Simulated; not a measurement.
# C2H8N2Si: molecular dynamics

Aim: follow the molecule's vibrations and see whether its bonds hold. The start is relaxed first. Runs: 166 steps of 0.5 fs under a Nosé-Hoover thermostat, set from 200 K to 10 K by a schedule; 166 steps of 0.5 fs under a Langevin thermostat, set from 1000 K to 10 K by a schedule; 166 steps of 0.5 fs under a Nosé-Hoover thermostat at 100 K. SMILES of the start: NCN=C[SiH3].

All numbers below are computed with an electronic-structure code (RKS revPBE-D4/STO-3G).

### 1 The structure to begin with

Bond lengths: N1–C2 1.434 Å, C2–N3 1.465 Å, N3–C4 1.332 Å, C4–Si5 1.865 Å, N1–H6 1.091 Å, N1–H7 0.978 Å, C2–H8 1.129 Å, C2–H9 1.139 Å, C4–H10 1.067 Å, Si5–H11 1.448 Å, Si5–H12 1.525 Å, Si5–H13 1.546 Å. Angles (14 of 19 angles, heavy atoms first): N1–C2–N3 110.6°, C2–N3–C4 112.2°, N3–C4–Si5 118.5°, N1–C2–H8 109.5°, N1–C2–H9 110.9°, N3–C2–H8 111.6°, N3–C2–H9 107.8°, C2–N1–H6 102.7°, C2–N1–H7 110.4°, N3–C4–H10 121.8°, Si5–C4–H10 118.7°, C4–Si5–H11 109.5°, C4–Si5–H12 109.5°, C4–Si5–H13 115.0°.

Structure file:

```xyz
13

N    -0.9388   -1.9399    0.7601
C    -0.0229   -0.9831    1.3084
N    -0.1587    0.3089    0.6306
C     0.5393    0.3583   -0.5033
Si    0.4393    1.9023   -1.5442
H    -1.8816   -1.3912    0.7521
H    -1.0655   -2.6854    1.3808
H     1.0302   -1.3825    1.2325
H    -0.2222   -0.8179    2.4171
H     1.0045   -0.5089   -0.9159
H     1.1332    1.6863   -2.7970
H     1.1583    3.0425   -0.8320
H    -0.9948    2.3759   -1.8742
```

### 2 Relaxing the start

File input.yaml:

```yaml
crystal:
  periodic: [false, false, false]
  atoms:
    - { symbol: "N", position_ang: [-0.9388, -1.9399, 0.7601] }
    - { symbol: C, position_ang: [-0.0229, -0.9831, 1.3084] }
    - { symbol: "N", position_ang: [-0.1587, 0.3089, 0.6306] }
    - { symbol: C, position_ang: [0.5393, 0.3583, -0.5033] }
    - { symbol: Si, position_ang: [0.4393, 1.9023, -1.5442] }
    - { symbol: H, position_ang: [-1.8816, -1.3912, 0.7521] }
    - { symbol: H, position_ang: [-1.0655, -2.6854, 1.3808] }
    - { symbol: H, position_ang: [1.0302, -1.3825, 1.2325] }
    - { symbol: H, position_ang: [-0.2222, -0.8179, 2.4171] }
    - { symbol: H, position_ang: [1.0045, -0.5089, -0.9159] }
    - { symbol: H, position_ang: [1.1332, 1.6863, -2.797] }
    - { symbol: H, position_ang: [1.1583, 3.0425, -0.832] }
    - { symbol: H, position_ang: [-0.9948, 2.3759, -1.8742] }
basis:
  gaussian: { orbitals: STO-3G }
hamiltonian:
  xc: revpbe
  dispersion: d4
relax:
  f_tol: 0.02
  max_steps: 40
output:
  orbitals: {}
```

The run is started by

```sh
> dft run input.yaml --threads 1 --pin off --max-ram 2048MiB --backend cpu --events-out ev --progress --plain --runs-dir out
```

Standard output, shortened:

```text
Warning: RAYON_NUM_THREADS=1 ignored (pool sized by the plan → 1); use --threads N
[...]
Functional definition: revPBE
[...]
539 factors; integrals over basis functions are off by at most 1.2e-5 eV
[...]
mean field -12900.70660091 eV, -474.0922231706 hartree, gradient 1.5e-5 eV, S^2 0.000000; 0 other end points of the search recorded, 0 dependent functions left out
[...]
reference -12900.70663377 eV, -474.0922243780 hartree; 24, 24 occupied and 13, 13 virtual orbitals, 539 factors
relax step   1: F+E_penalty+E_count = -12901.53030808 eV  Δ(F+E_penalty+E_count) = +0.000e0 eV  max|allowed force component| = 5.088e0 eV/Å  Δτ_max = 0.0000 Å  (23 SCF iters, accepted)
[...]
relax step   9: F+E_penalty+E_count = -12902.34589026 eV  Δ(F+E_penalty+E_count) = -4.852e-4 eV  max|allowed force component| = 5.523e-2 eV/Å  Δτ_max = 0.0317 Å  (27 SCF iters, accepted)
[...]
relax step  13: F+E_penalty+E_count = -12902.34975965 eV  Δ(F+E_penalty+E_count) = -1.176e-3 eV  max|allowed force component| = 2.373e-1 eV/Å  Δτ_max = 0.0228 Å  (27 SCF iters, accepted)
[...]
relax step  15: F+E_penalty+E_count = -12902.34153795 eV  Δ(F+E_penalty+E_count) = +1.117e-2 eV  max|allowed force component| = 3.397e-1 eV/Å  Δτ_max = 0.1753 Å  (26 SCF iters, rejected (line search))
[...]
relax step  16: F+E_penalty+E_count = -12902.36246524 eV  Δ(F+E_penalty+E_count) = -9.757e-3 eV  max|allowed force component| = 5.343e-2 eV/Å  Δτ_max = 0.0875 Å  (26 SCF iters, accepted)
[...]
539 factors; integrals over basis functions are off by at most 1.8e-5 eV
```

### 3 More of the same log: start relaxed

The log, continued:

```text
mean field -12901.56763063 eV, -474.1238654290 hartree, gradient 2.3e-5 eV, S^2 0.000000; 0 other end points of the search recorded, 0 dependent functions left out
the calculation of the forces begins
reference -12901.56766305 eV, -474.1238666206 hartree; 24, 24 occupied and 13, 13 virtual orbitals, 539 factors
relax step  17: F+E_penalty+E_count = -12902.36237446 eV  Δ(F+E_penalty+E_count) = +9.078e-5 eV  max|allowed force component| = 1.970e-1 eV/Å  Δτ_max = 0.0290 Å  (27 SCF iters, rejected (line search))
these checks for a lower state are left out or cut short: starts, cluster_reference, orbital_swaps, neighbouring_geometries, increment
539 factors; integrals over basis functions are off by at most 1.8e-5 eV
mean field evaluation 128: about -12901.7072 eV, gradient 7.1e-1 eV
mean field -12901.56834697 eV, -474.1238917541 hartree, gradient 2.3e-5 eV, S^2 0.000000; 0 other end points of the search recorded, 0 dependent functions left out
the calculation of the forces begins
reference -12901.56837934 eV, -474.1238929437 hartree; 24, 24 occupied and 13, 13 virtual orbitals, 539 factors
relax step  18: F+E_penalty+E_count = -12902.36325077 eV  Δ(F+E_penalty+E_count) = -7.855e-4 eV  max|allowed force component| = 5.698e-2 eV/Å  Δτ_max = 0.0141 Å  (27 SCF iters, accepted)
these checks for a lower state are left out or cut short: starts, cluster_reference, orbital_swaps, neighbouring_geometries, increment
539 factors; integrals over basis functions are off by at most 2.0e-5 eV
mean field -12901.56970681 eV, -474.1239417274 hartree, gradient 2.3e-5 eV, S^2 0.000000; 0 other end points of the search recorded, 0 dependent functions left out
the calculation of the forces begins
reference -12901.56973924 eV, -474.1239429192 hartree; 24, 24 occupied and 13, 13 virtual orbitals, 539 factors
relax step  19: F+E_penalty+E_count = -12902.36417214 eV  Δ(F+E_penalty+E_count) = -9.214e-4 eV  max|allowed force component| = 7.165e-2 eV/Å  Δτ_max = 0.0476 Å  (26 SCF iters, accepted)
these checks for a lower state are left out or cut short: starts, cluster_reference, orbital_swaps, neighbouring_geometries, increment
539 factors; integrals over basis functions are off by at most 2.2e-5 eV
mean field -12901.57213404 eV, -474.1240309264 hartree, gradient 2.5e-5 eV, S^2 0.000000; 0 other end points of the search recorded, 0 dependent functions left out
the calculation of the forces begins
reference -12901.57216665 eV, -474.1240321245 hartree; 24, 24 occupied and 13, 13 virtual orbitals, 539 factors
relax step  20: F+E_penalty+E_count = -12902.36523734 eV  Δ(F+E_penalty+E_count) = -1.065e-3 eV  max|allowed force component| = 1.742e-1 eV/Å  Δτ_max = 0.0731 Å  (27 SCF iters, accepted)
these checks for a lower state are left out or cut short: starts, cluster_reference, orbital_swaps, neighbouring_geometries, increment
539 factors; integrals over basis functions are off by at most 2.2e-5 eV
mean field -12901.57265471 eV, -474.1240500604 hartree, gradient 2.3e-5 eV, S^2 0.000000; 0 other end points of the search recorded, 0 dependent functions left out
the calculation of the forces begins
reference -12901.57268728 eV, -474.1240512573 hartree; 24, 24 occupied and 13, 13 virtual orbitals, 539 factors
relax step  21: F+E_penalty+E_count = -12902.36631952 eV  Δ(F+E_penalty+E_count) = -1.082e-3 eV  max|allowed force component| = 7.052e-2 eV/Å  Δτ_max = 0.0072 Å  (27 SCF iters, accepted)
these checks for a lower state are left out or cut short: starts, cluster_reference, orbital_swaps, neighbouring_geometries, increment
539 factors; integrals over basis functions are off by at most 2.2e-5 eV
mean field evaluation 160: about -12901.5734 eV, gradient 6.6e-4 eV
mean field -12901.57340864 eV, -474.1240777669 hartree, gradient 2.3e-5 eV, S^2 0.000000; 0 other end points of the search recorded, 0 dependent functions left out
the calculation of the forces begins
reference -12901.57344120 eV, -474.1240789634 hartree; 24, 24 occupied and 13, 13 virtual orbitals, 539 factors
relax step  22: F+E_penalty+E_count = -12902.36719810 eV  Δ(F+E_penalty+E_count) = -8.786e-4 eV  max|allowed force component| = 4.428e-2 eV/Å  Δτ_max = 0.0337 Å  (27 SCF iters, accepted)
these checks for a lower state are left out or cut short: starts, cluster_reference, orbital_swaps, neighbouring_geometries, increment
539 factors; integrals over basis functions are off by at most 2.2e-5 eV
mean field -12901.57448824 eV, -474.1241174416 hartree, gradient 2.3e-5 eV, S^2 0.000000; 0 other end points of the search recorded, 0 dependent functions left out
the calculation of the forces begins
reference -12901.57452078 eV, -474.1241186374 hartree; 24, 24 occupied and 13, 13 virtual orbitals, 539 factors
relax step  23: F+E_penalty+E_count = -12902.36808591 eV  Δ(F+E_penalty+E_count) = -8.878e-4 eV  max|allowed force component| = 4.890e-2 eV/Å  Δτ_max = 0.0665 Å  (27 SCF iters, accepted)
these checks for a lower state are left out or cut short: starts, cluster_reference, orbital_swaps, neighbouring_geometries, increment
539 factors; integrals over basis functions are off by at most 2.2e-5 eV
mean field -12901.57502733 eV, -474.1241372527 hartree, gradient 2.2e-5 eV, S^2 0.000000; 0 other end points of the search recorded, 0 dependent functions left out
the calculation of the forces begins
reference -12901.57505988 eV, -474.1241384491 hartree; 24, 24 occupied and 13, 13 virtual orbitals, 539 factors
relax step  24: F+E_penalty+E_count = -12902.36854271 eV  Δ(F+E_penalty+E_count) = -4.568e-4 eV  max|allowed force component| = 6.241e-2 eV/Å  Δτ_max = 0.0397 Å  (26 SCF iters, accepted)
these checks for a lower state are left out or cut short: starts, cluster_reference, orbital_swaps, neighbouring_geometries, increment
539 factors; integrals over basis functions are off by at most 2.2e-5 eV
mean field -12901.57549472 eV, -474.1241544289 hartree, gradient 2.2e-5 eV, S^2 0.000000; 0 other end points of the search recorded, 0 dependent functions left out
the calculation of the forces begins
reference -12901.57552735 eV, -474.1241556282 hartree; 24, 24 occupied and 13, 13 virtual orbitals, 539 factors
relax step  25: F+E_penalty+E_count = -12902.36911847 eV  Δ(F+E_penalty+E_count) = -5.758e-4 eV  max|allowed force component| = 4.706e-2 eV/Å  Δτ_max = 0.0518 Å  (26 SCF iters, accepted)
these checks for a lower state are left out or cut short: starts, cluster_reference, orbital_swaps, neighbouring_geometries, increment
539 factors; integrals over basis functions are off by at most 2.2e-5 eV
mean field -12901.57564841 eV, -474.1241600770 hartree, gradient 2.2e-5 eV, S^2 0.000000; 0 other end points of the search recorded, 0 dependent functions left out
the calculation of the forces begins
reference -12901.57568112 eV, -474.1241612793 hartree; 24, 24 occupied and 13, 13 virtual orbitals, 539 factors
relax step  26: F+E_penalty+E_count = -12902.36952284 eV  Δ(F+E_penalty+E_count) = -4.044e-4 eV  max|allowed force component| = 4.415e-2 eV/Å  Δτ_max = 0.0439 Å  (26 SCF iters, accepted)
these checks for a lower state are left out or cut short: starts, cluster_reference, orbital_swaps, neighbouring_geometries, increment
539 factors; integrals over basis functions are off by at most 2.2e-5 eV
mean field evaluation 192: about -12901.7167 eV, gradient 1.2e-2 eV
mean field -12901.57509091 eV, -474.1241395894 hartree, gradient 2.3e-5 eV, S^2 0.000000; 0 other end points of the search recorded, 0 dependent functions left out
the calculation of the forces begins
reference -12901.57512364 eV, -474.1241407922 hartree; 24, 24 occupied and 13, 13 virtual orbitals, 539 factors
relax step  27: F+E_penalty+E_count = -12902.36943564 eV  Δ(F+E_penalty+E_count) = +8.721e-5 eV  max|allowed force component| = 5.319e-2 eV/Å  Δτ_max = 0.0579 Å  (26 SCF iters, rejected (line search))
these checks for a lower state are left out or cut short: starts, cluster_reference, orbital_swaps, neighbouring_geometries, increment
539 factors; integrals over basis functions are off by at most 2.1e-5 eV
mean field -12901.57543788 eV, -474.1241523401 hartree, gradient 2.3e-5 eV, S^2 0.000000; 0 other end points of the search recorded, 0 dependent functions left out
the calculation of the forces begins
reference -12901.57547063 eV, -474.1241535436 hartree; 24, 24 occupied and 13, 13 virtual orbitals, 539 factors
relax step  28: F+E_penalty+E_count = -12902.36979103 eV  Δ(F+E_penalty+E_count) = -2.682e-4 eV  max|allowed force component| = 3.112e-2 eV/Å  Δτ_max = 0.0284 Å  (27 SCF iters, accepted)
these checks for a lower state are left out or cut short: starts, cluster_reference, orbital_swaps, neighbouring_geometries, increment
539 factors; integrals over basis functions are off by at most 2.1e-5 eV
mean field -12901.57526799 eV, -474.1241460967 hartree, gradient 2.3e-5 eV, S^2 0.000000; 0 other end points of the search recorded, 0 dependent functions left out
the calculation of the forces begins
reference -12901.57530072 eV, -474.1241472998 hartree; 24, 24 occupied and 13, 13 virtual orbitals, 539 factors
relax step  29: F+E_penalty+E_count = -12902.37001407 eV  Δ(F+E_penalty+E_count) = -2.230e-4 eV  max|allowed force component| = 1.802e-2 eV/Å  Δτ_max = 0.0322 Å  (27 SCF iters, accepted)
539 factors; integrals over basis functions are off by at most 2.1e-5 eV
mean field evaluation 224: about -12901.5753 eV, gradient 4.7e-4 eV
mean field -12901.57526799 eV, -474.1241460967 hartree, gradient 2.3e-5 eV, S^2 0.000000; 1 other end points of the search recorded, 0 dependent functions left out
the calculation of the forces begins
reference -12901.57530072 eV, -474.1241472998 hartree; 24, 24 occupied and 13, 13 virtual orbitals, 539 factors
Total energy: -12902.37004681 eV, -474.1533536796 hartree
Atom 0 at    -1.053133    -2.144654     0.716687 Å, force    -0.003030     0.005386     0.013392 eV/Å
Atom 1 at    -0.122398    -1.030761     1.230760 Å, force    -0.018021     0.004447     0.007857 eV/Å
Atom 2 at    -0.407169     0.213879     0.364160 Å, force     0.006434    -0.005975    -0.012785 eV/Å
Atom 3 at     0.615725     0.524494    -0.426425 Å, force    -0.007782     0.016599     0.006782 eV/Å
Atom 4 at     0.482808     2.001018    -1.592259 Å, force    -0.004954    -0.004025     0.004050 eV/Å
Atom 5 at    -2.026084    -1.702698     0.855612 Å, force     0.010593    -0.002404    -0.003097 eV/Å
Atom 6 at    -1.044707    -2.846446     1.535569 Å, force     0.000709     0.005871    -0.008113 eV/Å
Atom 7 at     0.931501    -1.402140     1.154372 Å, force     0.013176    -0.006442     0.000155 eV/Å
Atom 8 at    -0.320553    -0.725454     2.294847 Å, force     0.001181    -0.003161    -0.007397 eV/Å
Atom 9 at     1.571326    -0.062998    -0.425727 Å, force    -0.002318    -0.010783     0.000158 eV/Å
Atom 10 at     0.704369     1.551233    -2.961813 Å, force    -0.000297     0.000304     0.000232 eV/Å
Atom 11 at     1.518524     2.971307    -1.254967 Å, force     0.001711     0.001398    -0.000775 eV/Å
Atom 12 at    -0.829909     2.618521    -1.475815 Å, force     0.002597    -0.001215    -0.000458 eV/Å
Dipole moment:     0.159312     0.009981     0.247028 e Å
```

It took 75 s on 1 thread of Arm Neoverse V1, shared host; peak memory 0.12 GiB.

Relaxation path:

```tsv
step	energy from step 1 (eV)	largest force component (eV/Å)
1	0.0000	5.0878
2	-0.5863	1.7955
3	-0.6928	1.9287
4	-0.7973	0.6916
5	-0.8066	0.2306
6	-0.8144	0.0762
7	-0.8149	0.0319
8	-0.8151	0.0286
9	-0.8156	0.0552
10x	-0.8153	0.3357
11	-0.8168	0.0317
12	-0.8183	0.2537
13	-0.8195	0.2373
14	-0.8224	0.2176
15x	-0.8112	0.3397
16	-0.8322	0.0534
17x	-0.8321	0.1970
18	-0.8329	0.0570
19	-0.8339	0.0717
20	-0.8349	0.1742
21	-0.8360	0.0705
22	-0.8369	0.0443
23	-0.8378	0.0489
24	-0.8382	0.0624
25	-0.8388	0.0471
26	-0.8392	0.0441
27x	-0.8391	0.0532
28	-0.8395	0.0311
29	-0.8397	0.0180
```

Step 1 is the start. 4 steps were tried and not accepted (marked x).

After: Bond lengths: N1–C2 1.540 Å, C2–N3 1.543 Å, N3–C4 1.330 Å, C4–Si5 1.886 Å, N1–H6 1.078 Å, N1–H7 1.078 Å, C2–H8 1.120 Å, C2–H9 1.125 Å, C4–H10 1.122 Å, Si5–H11 1.458 Å, Si5–H12 1.459 Å, Si5–H13 1.455 Å. Angles (14 of 19 angles, heavy atoms first): N1–C2–N3 106.5°, C2–N3–C4 112.4°, N3–C4–Si5 119.8°, N1–C2–H8 107.8°, N1–C2–H9 113.9°, N3–C2–H8 113.8°, N3–C2–H9 106.3°, C2–N1–H6 101.9°, C2–N1–H7 102.3°, N3–C4–H10 122.2°, Si5–C4–H10 118.1°, C4–Si5–H11 109.2°, C4–Si5–H12 109.1°, C4–Si5–H13 110.3°.

### 4 Run 1

166 steps of 0.5 fs under a Nosé-Hoover thermostat, set from 200 K to 10 K by a schedule, from the relaxed start.

File input.yaml:

```yaml
crystal:
  periodic: [false, false, false]
  atoms:
    - { symbol: "N", position_ang: [-1.053133, -2.144654, 0.716687] }
    - { symbol: C, position_ang: [-0.122398, -1.030761, 1.23076] }
    - { symbol: "N", position_ang: [-0.407169, 0.213879, 0.36416] }
    - { symbol: C, position_ang: [0.615725, 0.524494, -0.426425] }
    - { symbol: Si, position_ang: [0.482808, 2.001018, -1.592259] }
    - { symbol: H, position_ang: [-2.026084, -1.702698, 0.855612] }
    - { symbol: H, position_ang: [-1.044707, -2.846446, 1.535569] }
    - { symbol: H, position_ang: [0.931501, -1.40214, 1.154372] }
    - { symbol: H, position_ang: [-0.320553, -0.725454, 2.294847] }
    - { symbol: H, position_ang: [1.571326, -0.062998, -0.425727] }
    - { symbol: H, position_ang: [0.704369, 1.551233, -2.961813] }
    - { symbol: H, position_ang: [1.518524, 2.971307, -1.254967] }
    - { symbol: H, position_ang: [-0.829909, 2.618521, -1.475815] }
basis:
  gaussian: { orbitals: STO-3G }
hamiltonian:
  xc: revpbe
  dispersion: d4
md:
  timestep: 0.5
  n_steps: 166
  ensemble: nvt_nose_hoover
  temperature: 200.0
  initial_velocities: maxwell_boltzmann
  seed: 232074
  temperature_schedule:
    - { n_steps: 41, end_temperature: 200.0 }
    - { n_steps: 125, end_temperature: 10.0 }
```

The run is started by

```sh
> dft run input.yaml --threads 1 --pin off --max-ram 2048MiB --backend cpu --events-out ev --progress --plain --runs-dir out
```

Standard output, shortened:

```text
Warning: RAYON_NUM_THREADS=1 ignored (pool sized by the plan → 1); use --threads N
[...]
Functional definition: revPBE
[...]
537 factors; integrals over basis functions are off by at most 1.3e-5 eV
[...]
mean field -12901.57525736 eV, -474.1241457062 hartree, gradient 3.6e-5 eV, S^2 0.000000; 0 other end points of the search recorded, 0 dependent functions left out
[...]
reference -12901.57528960 eV, -474.1241468912 hartree; 24, 24 occupied and 13, 13 virtual orbitals, 537 factors
[...]
md step    80: t =    40.00 fs  T =    83.7 K (target 141.5 K)  F+E_penalty+E_count = -12902.19375304 eV  E_kin = 0.119031 eV  conserved = -12902.08465965 eV  (21 SCF iters, 3 dispersion substeps)
md step    81: t =    40.50 fs  T =    71.8 K (target 140.0 K)  F+E_penalty+E_count = -12902.17638397 eV  E_kin = 0.102020 eV  conserved = -12902.08448740 eV  (21 SCF iters, 3 dispersion substeps)
```

### 5 More of the same log: dynamics from the start

The log, continued, shortened:

```text
md step    82: t =    41.00 fs  T =    63.2 K (target 138.4 K)  F+E_penalty+E_count = -12902.16389843 eV  E_kin = 0.089812 eV  conserved = -12902.08437414 eV  (21 SCF iters, 3 dispersion substeps)
[...]
md step   103: t =    51.50 fs  T =   109.6 K (target 106.5 K)  F+E_penalty+E_count = -12902.22478627 eV  E_kin = 0.155837 eV  conserved = -12902.08495548 eV  (21 SCF iters, 3 dispersion substeps)
[...]
Atom 9 at     1.430325    -0.160236    -0.469564 Å, force     0.041050    -0.017800     0.181189 eV/Å
Atom 10 at    -0.059029     1.392554    -2.829850 Å, force     0.032233     0.212457     0.020903 eV/Å
Atom 11 at     1.853437     2.445886    -1.911747 Å, force    -0.174216    -0.086488     0.166141 eV/Å
Atom 12 at    -0.347746     3.076849    -1.135777 Å, force     0.276871    -0.360805    -0.105455 eV/Å
Dipole moment:     0.119930    -0.031461     0.216545 e Å
```

It took 6.3 min on 1 thread of Arm Neoverse V1, shared host; peak memory 0.21 GiB.

### 6 What the atoms did

The trajectory, every 9 steps (energies from step 0):

```tsv
time (fs)	T (K)	potential energy change (meV/atom)	conserved energy change (meV/atom)
0.0	200	0.0	0.00
4.5	91	12.1	0.09
9.0	116	9.3	0.07
13.5	112	9.8	0.06
18.0	123	8.6	0.05
22.5	85	12.9	0.10
27.0	112	10.1	0.06
31.5	104	11.1	0.05
36.0	101	11.5	0.07
40.5	72	14.9	0.09
45.0	115	10.2	0.04
49.5	113	10.7	0.06
54.0	88	13.6	0.09
58.5	101	12.4	0.06
63.0	125	10.0	0.04
67.5	96	13.3	0.09
72.0	140	8.7	0.07
76.5	137	9.1	0.04
81.0	112	11.7	0.07
83.0	157	6.5	0.03
```

time (fs), T (K) and a bar:
```
      0.0        200 ##############################
      3.5         98 #####
      7.0        110 ########
     11.0        131 #############
     14.5         94 ####
     18.0        123 ###########
     21.5        102 ######
     25.5        116 #########
     29.0         98 #####
     32.5         96 #####
     36.0        101 ######
     39.5         97 #####
     43.5         87 ##
     47.0        112 ########
     50.5        116 ##########
     54.0         88 ###
     57.5        115 #########
     61.5         92 ####
     65.0        124 ###########
     68.5        105 #######
     72.0        140 ###############
     76.0        147 #################
     79.5         77 
     83.0        157 ###################
```

(Continued in part 2 of 3.)
